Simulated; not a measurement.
# SrCd3Cl4: what a guessed cell relaxes into

The task: take a trial cell of SrCd3Cl4 to zero force and stress.

Computed with an electronic-structure code (DFT PBE, scalar-relativistic, plane waves, PAW, unless a step's input says otherwise).

**1. Starting point**

Symmetry: Im-3m, No. 229, cubic system. The conventional cell has a = 8.092 Å, b = 8.092 Å, c = 8.092 Å, α = 90.00°, β = 90.00°, γ = 90.00°. Around Sr (site symmetry m-3m) lie 8 Cl at 3.50 Å. Cd (site symmetry 4/mmm) is surrounded by 8 Cl at 3.50 Å. Cl (site symmetry -3m) is surrounded by 2 Sr at 3.50 Å and 6 Cd at 3.50 Å.

Structure file:

```
Sr Cd Cl
1.0
    -4.04590    4.04590    4.04590
     4.04590   -4.04590    4.04590
     4.04590    4.04590   -4.04590
Sr Cd Cl
1 3 4
Direct
  0.00000 0.00000 0.00000
  0.00000 0.50000 0.50000
  0.50000 0.00000 0.50000
  0.50000 0.50000 0.00000
  0.50000 0.50000 0.50000
  0.00000 0.00000 0.50000
  0.00000 0.50000 0.00000
  0.50000 0.00000 0.00000
```

Recipe of the guess: random cell by space group and Wyckoff sites (Im-3m, No. 229). Its size is a rough estimate.

**2. The guess as it stands, on a coarse mesh**

File input.yaml:

```yaml
crystal:
  lattice:
    - [-4.04590457, 4.04590457, 4.04590457]
    - [4.04590457, -4.04590457, 4.04590457]
    - [4.04590457, 4.04590457, -4.04590457]
  atoms:
    - { symbol: Sr, position: [0.0, 0.0, 0.0] }
    - { symbol: Cd, position: [0.0, 0.5, 0.5] }
    - { symbol: Cd, position: [0.5, 0.0, 0.5] }
    - { symbol: Cd, position: [0.5, 0.5, 0.0] }
    - { symbol: Cl, position: [0.5, 0.5, 0.5] }
    - { symbol: Cl, position: [0.0, 0.0, 0.5] }
    - { symbol: Cl, position: [0.0, 0.5, 0.0] }
    - { symbol: Cl, position: [0.5, 0.0, 0.0] }
basis:
  ecutwfc: 420
kpoints:
  mp_grid: { grid: [4, 4, 4] }
hamiltonian:
  xc: pbe
scf:
  occupations: { method: gaussian, width: 0.1 }
  lower_state_search: "off"
output:
  forces: true
  stress: true
  eigenvalues: true
```

Run with:

```sh
dft run input.yaml --threads 1 --pin off --max-ram 2560MiB --backend cpu --events-out ev --progress --plain --runs-dir out
```

Standard output (excerpt; [...] marks lines left out):

```text
Warning: RAYON_NUM_THREADS=1 ignored (pool sized by the plan → 1); use --threads N
[...]
Pseudopotentials: kind: paw
Pseudopotential: Sr, paw, valence charge 10, recommended cutoff 420 eV (normal), Sr.paw
Pseudopotential: Cd, paw, valence charge 20, recommended cutoff 420 eV (normal), Cd.paw
Pseudopotential: Cl, paw, valence charge 7, recommended cutoff 420 eV (normal), Cl.paw
Functional definition: PBE
[...]
Crystal: 8 atoms, lattice volume = 264.915 Å³
Basis set: ecut = 420 eV, 5233 PW (Γ), exchange–correlation on 96×96×96 points (8 copies of the dense FFT grid, shifted against one another)
Bands: 59, of which v1, the nominal top of the filled ones, is band 49 counted from 1 (48 counted from 0)
[...]
Entropy (-TS):   -0.060385 eV (-7.548 meV/atom)
Fermi energy:    4.572939 eV
[...]
--- Forces (eV/Å), atoms counted from 1 ---
  atom   1  Sr    -0.00000000     0.00000000    -0.00000000
  atom   2  Cd     0.00000000    -0.00000000    -0.00000000
  atom   3  Cd     0.00000000     0.00000000     0.00000000
  atom   4  Cd     0.00000000    -0.00000000     0.00000000
  atom   5  Cl    -0.00000000     0.00000000     0.00000000
  atom   6  Cl     0.00000000     0.00000000    -0.00000000
  atom   7  Cl     0.00000000    -0.00000000     0.00000000
  atom   8  Cl     0.00000000    -0.00000000    -0.00000000
[...]
--- Stress (GPa, compression-positive) ---
       -3.981517       0.000000       0.000000
        0.000000      -3.981517      -0.000000
        0.000000       0.000000      -3.981517
  P = ⅓ Tr σ = -3.9815 GPa (-39.815 kbar)
--- Band table (eV; the first three rows and the last of 8) ---
[...]
```

Run time: 5.7 s. Hardware: 1 thread of Intel Xeon 6975P-C (Granite Rapids), shared host; peak memory 0.52 GiB.

Read-out: pressure -4.0 GPa, largest force 0.00 eV/Å, gap on this mesh none (metal). A cheap, loose relaxation comes first.

[end of part 1 of 3]
